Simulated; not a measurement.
# MoIr4: what a guessed cell relaxes into, part 2 of 4

Aim: relax a trial structure of MoIr4 and see where it ends.

DFT PBE, scalar-relativistic, plane waves, PAW. Earlier steps stand in the parts before.

## (3) A loose first relaxation

input.yaml, as its differences from that of step 2:

```diff
@@ -24 +24,6 @@
   eigenvalues: true
+relax:
+  adjacent_minimum: "off"
+  f_tol: 0.04
+  max_steps: 70
+  cell: { stress_tol: 0.4 }
```

Started as:

```sh
dft run input.yaml --threads 1 --pin off --max-ram 2560MiB --backend cpu --events-out ev --progress --plain --runs-dir out
```

Standard output:

```text
Warning: RAYON_NUM_THREADS=1 ignored (pool sized by the plan → 1); use --threads N
Engine: dft, aarch64-unknown-linux-gnu
Pseudopotentials: kind: paw
Pseudopotential: Mo, paw, valence charge 14, recommended cutoff 420 eV (normal), Mo.paw
Pseudopotential: Ir, paw, valence charge 17, recommended cutoff 420 eV (normal), Ir.paw
Functional definition: PBE
  parameter kappa = 0.804
  parameter beta = 0.06672455060314922
  exchange = pbe_x(kappa = kappa, mu = beta*pi^2/3)
  correlation = pbe_c(beta = beta)
Crystal: 5 atoms, lattice volume = 80.344 Å³
Basis set: ecut = 420 eV, 1551 PW (Γ), exchange–correlation on 60×60×60 points (8 copies of the dense FFT grid, shifted against one another)
Bands: 50, of which v1, the nominal top of the filled ones, is band 41 counted from 1 (40 counted from 0)
Symmetry: 24 space group operations
Space group: P-43m (ITA 215), of the structure as read, at distance tolerance 4.3e-5 Å
k-points: 10 of 64 (time reversal used)
Non-local potential: Mo, projectors of the file, l = 0: 3, l = 1: 2, l = 2: 2, l = 3: 1
Non-local potential: Ir, projectors of the file, l = 0: 3, l = 1: 2, l = 2: 2, l = 3: 1
PAW form: soft (Blöchl's): semilocal exchange-correlation on the pseudo side does not see the compensation charge
PAW one-centre angular grid: Mo, 590 points (default); XC on 64 Gauss nodes
PAW one-centre angular grid: Ir, 590 points (default); XC on 64 Gauss nodes
Initial density: superposition of atomic densities (neutral atoms: chi_scale 0, normalization atom), corrected by the library's trained network
Initial wavefunctions: pseudopotential atomic-orbital guess
Functional: x = pbe(κ = 0.804, μ = 0.2195149727645171), c = pbe(β = 0.06672455060314922)
SCF iter   1: F=—  HF=-52668.721746 eV  |F-HF|=—  |Δ(HF+E_count)|=         —  Δρ=4.00e-2  dr2=8.86e-1  ethr=1.77e-3  ⟨swp⟩=6.2  Hψ=1792  notcnv=0  defer=10
preconditioner: auto → Resta (q_TF=auto, 2.738 Å⁻¹)  ε∞=13.3  [insulator: Δε(μ)=0.132 eV  Ē_g=7.641 eV  σ=0.100 eV  W_gap=0.51  n_scr=26 (ndim 8)  ℏωp=26.8 eV  f_vac=0.000  D(μ)=3.51/eV (n_scr^D=26)  ε∞_Penn≈13.3]
SCF iter   2: F=—  HF=-52668.592476 eV  |F-HF|=—  |Δ(HF+E_count)|=   1.29e-1  Δρ=2.01e-2  dr2=2.15e-1  ethr=1.08e-3  ⟨swp⟩=2.0  Hψ=639  notcnv=0  defer=27
preconditioner: auto → Kerker (q_TF=auto, 2.738 Å⁻¹)  [metal: Δε(μ)=0.109 eV  Ē_g=7.610 eV  σ=0.100 eV  W_gap=0.46  n_scr=26 (ndim 8)  ℏωp=26.8 eV  f_vac=0.000  D(μ)=3.76/eV (n_scr^D=26)]
SCF iter   3: F=—  HF=-52668.552475 eV  |F-HF|=—  |Δ(HF+E_count)|=   4.00e-2  Δρ=2.24e-3  dr2=3.36e-3  ethr=2.62e-4  ⟨swp⟩=2.0  Hψ=745  notcnv=0  defer=27
SCF iter   4: F=—  HF=-52668.552601 eV  |F-HF|=—  |Δ(HF+E_count)|=   1.26e-4  Δρ=5.71e-4  dr2=2.27e-4  ethr=4.10e-6  ⟨swp⟩=2.4  Hψ=756  notcnv=0  defer=27
SCF iter   5: F=—  HF=-52668.552615 eV  |F-HF|=—  |Δ(HF+E_count)|=   1.35e-5  Δρ=1.31e-4  dr2=1.50e-5  ethr=2.77e-7  ⟨swp⟩=1.9  Hψ=717  notcnv=0  defer=27
SCF iter   6: F=—  HF=-52668.552625 eV  |F-HF|=—  |Δ(HF+E_count)|=   1.02e-5  Δρ=2.81e-5  dr2=5.04e-7  ethr=1.83e-8  ⟨swp⟩=2.5  Hψ=643  notcnv=0  defer=27
SCF iter   7: F=-52668.552625 eV  HF=-52668.552625 eV  |F-HF|=3.74e-9  |Δ(HF+E_count)|=   2.15e-7  Δρ=5.42e-6  dr2=1.80e-8  ethr=1.22e-10  ⟨swp⟩=9.0  Hψ=1898  notcnv=0
SCF 1 converged in 7 iterations: F = -52668.552625 eV  dr2 = 1.80e-8
relax step   1: F+E_penalty+E_count = -52668.55262511 eV  Δ(F+E_penalty+E_count) = +0.000e0 eV  max|allowed force component| = 1.968e1 eV/Å  Δτ_max = 0.0000 Å  P = +146.582 GPa  Ω = 80.344 Å³  (7 SCF iters, dr2 threshold 1.00e-7 eV, accepted)
Crystal: 5 atoms, lattice volume = 85.620 Å³
Basis set: ecut = 420 eV, 1743 PW (Γ), exchange–correlation on 60×60×60 points (8 copies of the dense FFT grid, shifted against one another)
Initial density: handed on by an earlier stage of this run
Initial wavefunctions: those handed on with the density
SCF iter   1: F=—  HF=-52688.496387 eV  |F-HF|=—  |Δ(HF+E_count)|=         —  Δρ=5.75e-2  dr2=6.83e0  ethr=3.10e-3  ⟨swp⟩=5.5  Hψ=1552  notcnv=0  defer=3
preconditioner: auto → Resta (q_TF=auto, 2.709 Å⁻¹)  ε∞=17.4  [insulator: Δε(μ)=0.099 eV  Ē_g=6.429 eV  σ=0.100 eV  W_gap=0.52  n_scr=26 (ndim 8)  ℏωp=26.0 eV  f_vac=0.000  D(μ)=6.04/eV (n_scr^D=80)  ε∞_Penn≈17.4]
SCF iter   2: F=—  HF=-52687.762839 eV  |F-HF|=—  |Δ(HF+E_count)|=   7.34e-1  Δρ=3.18e-2  dr2=2.15e0  ethr=3.10e-3  ⟨swp⟩=2.0  Hψ=648  notcnv=0  defer=20
SCF iter   3: F=—  HF=-52687.407439 eV  |F-HF|=—  |Δ(HF+E_count)|=   3.55e-1  Δρ=4.32e-3  dr2=1.56e-2  ethr=2.62e-3  ⟨swp⟩=2.0  Hψ=745  notcnv=0  defer=21
SCF iter   4: F=—  HF=-52687.404340 eV  |F-HF|=—  |Δ(HF+E_count)|=   3.10e-3  Δρ=1.15e-3  dr2=2.13e-3  ethr=1.91e-5  ⟨swp⟩=2.0  Hψ=773  notcnv=0  defer=21
SCF iter   5: F=—  HF=-52687.403969 eV  |F-HF|=—  |Δ(HF+E_count)|=   3.71e-4  Δρ=2.69e-4  dr2=1.01e-4  ethr=2.59e-6  ⟨swp⟩=2.0  Hψ=678  notcnv=0  defer=21
SCF iter   6: F=—  HF=-52687.403861 eV  |F-HF|=—  |Δ(HF+E_count)|=   1.09e-4  Δρ=4.72e-5  dr2=2.40e-6  ethr=1.23e-7  ⟨swp⟩=2.0  Hψ=635  notcnv=0  defer=21
SCF iter   7: F=-52687.403861 eV  HF=-52687.403861 eV  |F-HF|=3.78e-9  |Δ(HF+E_count)|=   1.65e-7  Δρ=6.24e-6  dr2=3.11e-8  ethr=6.10e-10  ⟨swp⟩=9.8  Hψ=1983  notcnv=0
SCF 2 converged in 7 iterations: F = -52687.403861 eV  dr2 = 3.11e-8
relax step   2: F+E_penalty+E_count = -52687.40386080 eV  Δ(F+E_penalty+E_count) = -1.885e1 eV  max|allowed force component| = 5.830e0 eV/Å  Δτ_max = 0.1950 Å  P = +36.405 GPa  Ω = 85.620 Å³  energy of the carried Pulay correction = -3.328e-3 eV  (7 SCF iters, dr2 threshold 5.00e-7 eV, accepted)
Crystal: 5 atoms, lattice volume = 81.050 Å³
Basis set: ecut = 420 eV, 1575 PW (Γ), exchange–correlation on 60×60×60 points (8 copies of the dense FFT grid, shifted against one another)
iter 1 solved again at ethr=2.38e-3 eV; its pass at ethr=3.10e-3 eV (dr2=1.95e0 eV) is discarded
SCF iter   1: F=—  HF=-52690.306581 eV  |F-HF|=—  |Δ(HF+E_count)|=         —  Δρ=2.94e-2  dr2=1.97e0  ethr=2.38e-3  ⟨swp⟩=1.0  Hψ=2085  notcnv=0
preconditioner: auto → Resta (q_TF=auto, 2.734 Å⁻¹)  ε∞=18.5  [insulator: Δε(μ)=0.100 eV  Ē_g=6.383 eV  σ=0.100 eV  W_gap=0.52  n_scr=26 (ndim 8)  ℏωp=26.7 eV  f_vac=0.000  D(μ)=8.18/eV (n_scr^D=92)  ε∞_Penn≈18.5]
SCF iter   2: F=—  HF=-52690.115319 eV  |F-HF|=—  |Δ(HF+E_count)|=   1.91e-1  Δρ=1.68e-2  dr2=6.83e-1  ethr=2.38e-3  ⟨swp⟩=1.8  Hψ=517  notcnv=0
SCF iter   3: F=—  HF=-52690.016317 eV  |F-HF|=—  |Δ(HF+E_count)|=   9.90e-2  Δρ=1.96e-3  dr2=1.97e-3  ethr=8.32e-4  ⟨swp⟩=2.0  Hψ=765  notcnv=0
SCF iter   4: F=—  HF=-52690.016420 eV  |F-HF|=—  |Δ(HF+E_count)|=   1.04e-4  Δρ=4.18e-4  dr2=3.18e-4  ethr=2.40e-6  ⟨swp⟩=2.0  Hψ=812  notcnv=0
SCF iter   5: F=—  HF=-52690.016469 eV  |F-HF|=—  |Δ(HF+E_count)|=   4.89e-5  Δρ=8.78e-5  dr2=6.51e-6  ethr=3.88e-7  ⟨swp⟩=2.0  Hψ=623  notcnv=0
SCF iter   6: F=-52690.016469 eV  HF=-52690.016469 eV  |F-HF|=1.32e-8  |Δ(HF+E_count)|=   7.01e-8  Δρ=1.64e-5  dr2=1.60e-7  ethr=6.10e-10  ⟨swp⟩=7.2  Hψ=1946  notcnv=0
SCF 3 converged in 6 iterations: F = -52690.016469 eV  dr2 = 1.60e-7
relax step   3: F+E_penalty+E_count = -52690.01646902 eV  Δ(F+E_penalty+E_count) = -2.613e0 eV  max|allowed force component| = 2.015e0 eV/Å  Δτ_max = 0.1293 Å  P = +33.858 GPa  Ω = 81.050 Å³  energy of the carried Pulay correction = -4.583e-4 eV  (6 SCF iters, dr2 threshold 5.00e-7 eV, accepted)
Crystal: 5 atoms, lattice volume = 88.405 Å³
iter 1 solved again at ethr=3.49e-4 eV; its pass at ethr=3.10e-3 eV (dr2=2.87e-1 eV) is discarded
SCF iter   1: F=—  HF=-52691.190269 eV  |F-HF|=—  |Δ(HF+E_count)|=         —  Δρ=1.16e-2  dr2=2.88e-1  ethr=3.49e-4  ⟨swp⟩=1.0  Hψ=2033  notcnv=0
preconditioner: auto → Kerker (q_TF=auto, 2.694 Å⁻¹)  [metal: Δε(μ)=0.077 eV  Ē_g=5.642 eV  σ=0.100 eV  W_gap=0.41  n_scr=26 (ndim 8)  ℏωp=25.6 eV  f_vac=0.000  D(μ)=8.83/eV (n_scr^D=122)]
SCF iter   2: F=—  HF=-52691.169239 eV  |F-HF|=—  |Δ(HF+E_count)|=   2.10e-2  Δρ=6.54e-3  dr2=1.01e-1  ethr=3.49e-4  ⟨swp⟩=1.0  Hψ=500  notcnv=0
SCF iter   3: F=—  HF=-52691.156421 eV  |F-HF|=—  |Δ(HF+E_count)|=   1.28e-2  Δρ=7.68e-4  dr2=4.35e-4  ethr=1.23e-4  ⟨swp⟩=1.8  Hψ=527  notcnv=0
SCF iter   4: F=—  HF=-52691.156817 eV  |F-HF|=—  |Δ(HF+E_count)|=   3.96e-4  Δρ=1.80e-4  dr2=2.77e-5  ethr=5.30e-7  ⟨swp⟩=2.0  Hψ=742  notcnv=0
SCF iter   5: F=—  HF=-52691.156816 eV  |F-HF|=—  |Δ(HF+E_count)|=   1.65e-6  Δρ=4.80e-5  dr2=3.62e-6  ethr=3.38e-8  ⟨swp⟩=2.0  Hψ=766  notcnv=0
SCF iter   6: F=-52691.156815 eV  HF=-52691.156815 eV  |F-HF|=1.69e-8  |Δ(HF+E_count)|=   4.59e-7  Δρ=1.23e-5  dr2=1.48e-7  ethr=6.10e-10  ⟨swp⟩=5.4  Hψ=1880  notcnv=0
SCF 4 converged in 6 iterations: F = -52691.156815 eV  dr2 = 1.48e-7
relax step   4: F+E_penalty+E_count = -52691.15681531 eV  Δ(F+E_penalty+E_count) = -1.140e0 eV  max|allowed force component| = 8.446e-1 eV/Å  Δτ_max = 0.0252 Å  P = +7.399 GPa  Ω = 88.405 Å³  energy of the carried Pulay correction = -5.002e-3 eV  (6 SCF iters, dr2 threshold 5.00e-7 eV, accepted)
Crystal: 5 atoms, lattice volume = 91.321 Å³
Basis set: ecut = 420 eV, 1791 PW (Γ), exchange–correlation on 60×60×60 points (8 copies of the dense FFT grid, shifted against one another)
iter 1 solved again at ethr=1.56e-4 eV; its pass at ethr=3.10e-3 eV (dr2=1.28e-1 eV) is discarded
SCF iter   1: F=—  HF=-52691.318426 eV  |F-HF|=—  |Δ(HF+E_count)|=         —  Δρ=7.45e-3  dr2=1.29e-1  ethr=1.56e-4  ⟨swp⟩=1.0  Hψ=2042  notcnv=0
preconditioner: auto → Kerker (q_TF=auto, 2.680 Å⁻¹)  [metal: Δε(μ)=0.025 eV  Ē_g=5.372 eV  σ=0.100 eV  W_gap=0.14  n_scr=26 (ndim 8)  ℏωp=25.2 eV  f_vac=0.000  D(μ)=9.04/eV (n_scr^D=122)]
SCF iter   2: F=—  HF=-52691.308967 eV  |F-HF|=—  |Δ(HF+E_count)|=   9.46e-3  Δρ=4.16e-3  dr2=4.54e-2  ethr=1.56e-4  ⟨swp⟩=1.0  Hψ=500  notcnv=0
SCF iter   3: F=—  HF=-52691.303428 eV  |F-HF|=—  |Δ(HF+E_count)|=   5.54e-3  Δρ=4.71e-4  dr2=1.59e-4  ethr=5.53e-5  ⟨swp⟩=1.6  Hψ=527  notcnv=0
SCF iter   4: F=—  HF=-52691.303568 eV  |F-HF|=—  |Δ(HF+E_count)|=   1.40e-4  Δρ=1.09e-4  dr2=1.05e-5  ethr=1.94e-7  ⟨swp⟩=2.0  Hψ=743  notcnv=0
SCF iter   5: F=—  HF=-52691.303567 eV  |F-HF|=—  |Δ(HF+E_count)|=   1.29e-6  Δρ=2.62e-5  dr2=1.47e-6  ethr=1.28e-8  ⟨swp⟩=2.0  Hψ=712  notcnv=0
SCF iter   6: F=-52691.303567 eV  HF=-52691.303567 eV  |F-HF|=1.07e-7  |Δ(HF+E_count)|=   1.52e-7  Δρ=9.20e-6  dr2=1.76e-7  ethr=6.10e-10  ⟨swp⟩=5.4  Hψ=1683  notcnv=0
SCF 5 converged in 6 iterations: F = -52691.303567 eV  dr2 = 1.76e-7
relax step   5: F+E_penalty+E_count = -52691.30356673 eV  Δ(F+E_penalty+E_count) = -1.468e-1 eV  max|allowed force component| = 1.614e-1 eV/Å  Δτ_max = 0.0245 Å  P = -0.213 GPa  Ω = 91.321 Å³  energy of the carried Pulay correction = -6.695e-3 eV  (6 SCF iters, dr2 threshold 5.00e-7 eV, accepted)
Crystal: 5 atoms, lattice volume = 91.219 Å³
iter 1 solved again at ethr=5.14e-6 eV; its pass at ethr=3.10e-3 eV (dr2=4.22e-3 eV) is discarded
SCF iter   1: F=—  HF=-52691.308313 eV  |F-HF|=—  |Δ(HF+E_count)|=         —  Δρ=1.44e-3  dr2=4.43e-3  ethr=5.14e-6  ⟨swp⟩=1.8  Hψ=1498  notcnv=0
preconditioner: auto → Kerker (q_TF=auto, 2.680 Å⁻¹)  [metal: Δε(μ)=0.029 eV  Ē_g=5.354 eV  σ=0.100 eV  W_gap=0.16  n_scr=26 (ndim 8)  ℏωp=25.2 eV  f_vac=0.000  D(μ)=9.20/eV (n_scr^D=122)]
SCF iter   2: F=—  HF=-52691.307921 eV  |F-HF|=—  |Δ(HF+E_count)|=   3.92e-4  Δρ=8.25e-4  dr2=1.76e-3  ethr=5.14e-6  ⟨swp⟩=1.0  Hψ=500  notcnv=0
SCF iter   3: F=—  HF=-52691.307682 eV  |F-HF|=—  |Δ(HF+E_count)|=   2.39e-4  Δρ=1.14e-4  dr2=5.62e-6  ethr=2.14e-6  ⟨swp⟩=2.0  Hψ=632  notcnv=0
SCF iter   4: F=—  HF=-52691.307681 eV  |F-HF|=—  |Δ(HF+E_count)|=   1.51e-6  Δρ=2.25e-5  dr2=8.45e-7  ethr=6.86e-9  ⟨swp⟩=2.2  Hψ=717  notcnv=0
iter 5 did not close the SCF: its close was put off for the readings that it lacked (scf_convergence_deferred on its scf_iter line)
SCF iter   5: F=-52691.307681 eV  HF=-52691.307681 eV  |F-HF|=2.30e-8  |Δ(HF+E_count)|=   8.99e-8  Δρ=6.05e-6  dr2=5.36e-8  ethr=1.03e-9  ⟨swp⟩=2.1  Hψ=711  notcnv=0
SCF iter   6: F=-52691.307681 eV  HF=-52691.307681 eV  |F-HF|=4.29e-10  |Δ(HF+E_count)|=   2.26e-9  Δρ=1.68e-6  dr2=2.74e-9  ethr=6.54e-11  ⟨swp⟩=1.2  Hψ=1296  notcnv=0
SCF 6 converged in 6 iterations: F = -52691.307681 eV  dr2 = 2.74e-9
relax step   6: F+E_penalty+E_count = -52691.30768069 eV  Δ(F+E_penalty+E_count) = -4.114e-3 eV  max|allowed force component| = 9.405e-3 eV/Å  Δτ_max = 0.0065 Å  P = +0.018 GPa  Ω = 91.219 Å³  energy of the carried Pulay correction = -6.637e-3 eV  (6 SCF iters, dr2 threshold 5.00e-7 eV, accepted)
Basis set: ecut = 420 eV, 1791 PW (Γ), exchange–correlation on 64×64×64 points (8 copies of the dense FFT grid, shifted against one another)
Initial wavefunctions: pseudopotential atomic-orbital guess (no wavefunctions were taken with the density)
iter 1 solved again at ethr=2.99e-7 eV; its pass at ethr=3.10e-3 eV (dr2=2.45e-4 eV) is discarded
SCF iter   1: F=—  HF=-52691.309821 eV  |F-HF|=—  |Δ(HF+E_count)|=         —  Δρ=6.82e-4  dr2=1.51e-5  ethr=2.99e-7  ⟨swp⟩=3.0  Hψ=2810  notcnv=0
preconditioner: auto → Kerker (q_TF=auto, 2.680 Å⁻¹)  [metal: Δε(μ)=0.029 eV  Ē_g=5.349 eV  σ=0.100 eV  W_gap=0.16  n_scr=26 (ndim 8)  ℏωp=25.2 eV  f_vac=0.000  D(μ)=9.20/eV (n_scr^D=122)]
SCF iter   2: F=—  HF=-52691.310758 eV  |F-HF|=—  |Δ(HF+E_count)|=   9.37e-4  Δρ=3.48e-4  dr2=3.91e-6  ethr=1.84e-8  ⟨swp⟩=1.0  Hψ=500  notcnv=0
SCF iter   3: F=—  HF=-52691.311059 eV  |F-HF|=—  |Δ(HF+E_count)|=   3.01e-4  Δρ=4.15e-6  dr2=5.09e-9  ethr=4.77e-9  ⟨swp⟩=2.1  Hψ=905  notcnv=0
iter 4 did not close the SCF: its close was put off for the readings that it lacked (scf_convergence_deferred on its scf_iter line)
SCF iter   4: F=-52691.311059 eV  HF=-52691.311059 eV  |F-HF|=4.22e-10  |Δ(HF+E_count)|=   3.53e-9  Δρ=9.99e-7  dr2=5.96e-10  ethr=6.21e-12  ⟨swp⟩=2.4  Hψ=784  notcnv=0
iter 5 did not close the SCF: its close was put off for the readings that it lacked (scf_convergence_deferred on its scf_iter line)
SCF iter   5: F=-52691.311059 eV  HF=-52691.311059 eV  |F-HF|=2.18e-11  |Δ(HF+E_count)|=  7.93e-10  Δρ=1.07e-7  dr2=1.39e-11  ethr=1.00e-12  ⟨swp⟩=1.1  Hψ=510  notcnv=0
SCF iter   6: F=-52691.311059 eV  HF=-52691.311059 eV  |F-HF|=2.91e-11  |Δ(HF+E_count)|=  1.46e-11  Δρ=3.44e-8  dr2=9.98e-13  ethr=1.00e-12  ⟨swp⟩=1.2  Hψ=1062  notcnv=0
SCF 7 converged in 6 iterations: F = -52691.311059 eV  dr2 = 9.98e-13
relax step   7: F+E_penalty+E_count = -52691.31105852 eV  Δ(F+E_penalty+E_count) = -3.378e-3 eV  max|allowed force component| = 9.824e-3 eV/Å  Δτ_max = 0.0000 Å  P = -0.002 GPa  Ω = 91.219 Å³  stress off target by 1.85e-3 GPa  SCF on the basis re-selected at this cell (its energy is not comparable with the rows above)  (6 SCF iters)
basis re-selected at this cell: Δ(F+E_penalty+E_count) = -3.378e-3 eV, ΔP = -0.020 GPa vs the last step (what re-selecting the basis moved, of the pressure what is left beyond the Pulay correction that the steps carried, after the strain that the cell walked since its last selection, with what the two solves' SCF thresholds leave and, on support functions, any second-order correction that the steps lacked; it is no measure of the basis error at this ecutwfc). The dense FFT grid was sized anew with the basis: this SCF ran on 32×32×32 points, the steps before it on 30×30×30, so part of this shift can come from that change (see relax.cell in the input reference). This SCF's stress stands 1.85e-3 GPa from its target on what of the cell is left free (relax.cell.stress_tol is 4.00e-1 GPa) and its largest allowed force component is 9.82e-3 eV/Å (relax.f_tol is 4.00e-2 eV/Å): within both
SCF converged after 6 iterations
Free energy (F): -52691.311059 eV
Harris-Foulkes:  -52691.311059 eV  (|F-HF|=2.91e-11)
Internal energy: -52691.265061 eV  (E = F + TS)
E sigma→0 (E₀):  -52691.288060 eV
Entropy (-TS):   -0.045997 eV (-9.199 meV/atom)
Fermi energy:    18.442688 eV
--- Per-component energies (eV) ---
  E_band       = -868.632093
  E_kinetic    = 2933.742847
  E_local      = -7005.685934  (includes V_loc(G=0)·N_el)
  E_nonlocal   = 442.787300
  E_hartree    = 2628.748211
  E_xc         = -1248.546763
  E_vxc        = -1419.899988  (∫ρ·V_xc dr)
  E_paw        = -40098.680413  (= ΣΔE_a)
  E_vpaw       = -1077.073067  (= ΣTr[D̂ρ^β])
  E_aug_tail   = 0.000310  (compensation charges beyond the density's cutoff)
  E_ewald      = -10343.630619
  E_smearing   = -0.045997  (= −TS)
  E_closure    = 0.000000  (closes the sum)
  Σ components = -52691.311059   (vs F -52691.311059, Δ=0.00e0)
--- Forces (eV/Å), atoms counted from 1 ---
  atom   1  Mo     0.00000000     0.00000000    -0.00000000
  atom   2  Ir     0.00982415     0.00982415     0.00982415
  atom   3  Ir    -0.00982415    -0.00982415     0.00982415
  atom   4  Ir    -0.00982415     0.00982415    -0.00982415
  atom   5  Ir     0.00982415    -0.00982415    -0.00982415
  max |Σ_I F_I| component: 7.81e-17 eV/Å
--- Stress (GPa, compression-positive) ---
       -0.001853       0.000000       0.000000
        0.000000      -0.001853       0.000000
        0.000000      -0.000000      -0.001853
  P = ⅓ Tr σ = -0.0019 GPa (-0.019 kbar)
--- Band table (eV; the first three rows and the last of 10) ---
  k-point 0: bands = ["-73.5995", "-73.5586", "-73.5586", "-73.5586", "-42.9659", "-31.1119", "-30.7809", "-30.7809", "-30.7809", "-30.4417", "-30.4417", "-30.3056", "-30.3056", "-30.3056", "-30.2419", "-30.2419", "-30.2419", "-17.0950", "-17.0950", "-17.0950", "9.9817", "12.7620", "12.9937", "12.9937", "12.9937", "13.1304", "13.1304", "14.9368", "14.9368", "14.9368", "15.6545", "15.6545", "16.2560", "16.2560", "16.2560", "18.0083", "18.0083", "18.0083", "18.7225", "18.7225", "18.7225", "19.0236", "19.0236", "19.9806", "20.2531", "20.2531", "20.2531", "22.8418", "22.8418", "23.9311"]
  k-point 1: bands = ["-73.5986", "-73.5595", "-73.5586", "-73.5586", "-42.9657", "-31.1457", "-30.7812", "-30.7812", "-30.7481", "-30.4356", "-30.4245", "-30.3214", "-30.3140", "-30.3140", "-30.2481", "-30.2335", "-30.2335", "-17.0992", "-17.0941", "-17.0941", "10.5005", "12.5006", "13.0776", "13.0776", "13.0957", "13.4373", "13.4600", "15.0458", "15.1075", "15.1075", "15.4626", "15.5775", "15.6016", "16.2850", "16.2850", "17.0586", "17.6827", "17.6827", "18.1191", "18.2022", "18.5537", "18.5537", "19.4083", "19.8391", "20.3204", "20.3204", "20.6146", "22.7206", "23.1695", "23.7867"]
  k-point 2: bands = ["-73.5977", "-73.5605", "-73.5586", "-73.5586", "-42.9655", "-31.1744", "-30.7816", "-30.7816", "-30.7210", "-30.4292", "-30.3955", "-30.3482", "-30.3209", "-30.3209", "-30.2548", "-30.2266", "-30.2266", "-17.1033", "-17.0931", "-17.0931", "11.2943", "12.6670", "12.6970", "13.1527", "13.1527", "13.7723", "14.0379", "14.4192", "14.7761", "14.9030", "15.6185", "15.6185", "15.8475", "15.8475", "16.3484", "16.7749", "17.2145", "17.7132", "17.7132", "17.8132", "18.1849", "18.1849", "19.2020", "19.3817", "20.3477", "20.3477", "21.4262", "23.2761", "23.6457", "23.6457"]
  k-point 9: bands = ["-73.5950", "-73.5601", "-73.5601", "-73.5601", "-42.9658", "-31.1134", "-30.7936", "-30.7936", "-30.7936", "-30.3737", "-30.3737", "-30.3737", "-30.3575", "-30.3575", "-30.2182", "-30.2182", "-30.2182", "-17.0964", "-17.0964", "-17.0964", "11.5198", "13.2461", "13.2461", "13.2461", "14.1164", "14.1164", "14.8036", "14.8036", "14.8036", "15.0167", "15.0167", "15.0167", "16.4184", "16.4184", "16.4184", "17.2219", "17.2219", "17.2219", "17.4385", "18.0898", "18.0898", "18.4648", "18.4648", "18.4648", "19.8115", "19.8115", "20.1984", "20.1984", "20.1984", "20.9637"]
--- Relaxed structure (6 steps of the walk, 6 accepted, 1 SCFs on fresh bases) ---
  F+E_penalty+E_count = -52691.31105852 eV   max|allowed force component| = 9.824e-3 eV/Å   (the final SCF, on the basis selected at the relaxed cell)
  cell:  # Å, volume = 91.2190 Å³
    - [4.5015473661424705, 9.509279100411977e-34, -3.322225902811685e-33]
    - [1.8055593228630336e-34, 4.5015473661424705, -1.2293849560415559e-32]
    - [2.8407499172118752e-33, -1.2807430880934415e-32, 4.50154736614247]
  atoms:
    - { symbol: Mo, position: [7.236338869307961e-19, 8.844414173598643e-19, 1.4877685234621661e-34] }
    - { symbol: Ir, position: [0.29480073079014796, 0.2948007307901479, 0.2948007307901479] }
    - { symbol: Ir, position: [0.705199269209852, 0.705199269209852, 0.2948007307901479] }
    - { symbol: Ir, position: [0.705199269209852, 0.2948007307901479, 0.7051992692098521] }
    - { symbol: Ir, position: [0.29480073079014796, 0.705199269209852, 0.7051992692098521] }
```

It took 20 s on 1 thread of Arm Neoverse V2, shared host; peak memory 0.34 GiB.

Step by step:

```csv
step,E - E(step 1) (eV/cell),largest force component (eV/Å),pressure (GPa),volume (Å³)
1,0.0000,19.6766,146.58,80.34
2,-18.8512,5.8296,36.40,85.62
3,-21.4638,2.0149,33.86,81.05
4,-22.6042,0.8446,7.40,88.41
5,-22.7509,0.1614,-0.21,91.32
6,-22.7551,0.0094,0.02,91.22
7,-22.7584,0.0098,0.00,91.22
```

Step 1 is the start. Step 7 repeats the geometry before it on a plane-wave basis chosen anew for that cell, so its energy need not be comparable with the rows above.

|  | before | after | change |
| --- | --- | --- | --- |
| a (Å) | 4.315 | 4.502 | +4.3 % |
| b (Å) | 4.315 | 4.502 | +4.3 % |
| c (Å) | 4.315 | 4.502 | +4.3 % |
| volume (Å³/atom) | 16.07 | 18.24 | +13.5 % |
| shortest distance (Å) | 1.823 | 2.299 | +26.1 % |
| space group (0.01 Å) | P-43m | P-43m | same |

The run keeps the 24 symmetry operations of the start, so it could not have lowered the symmetry.

(Part 2 of 4 ends here.)
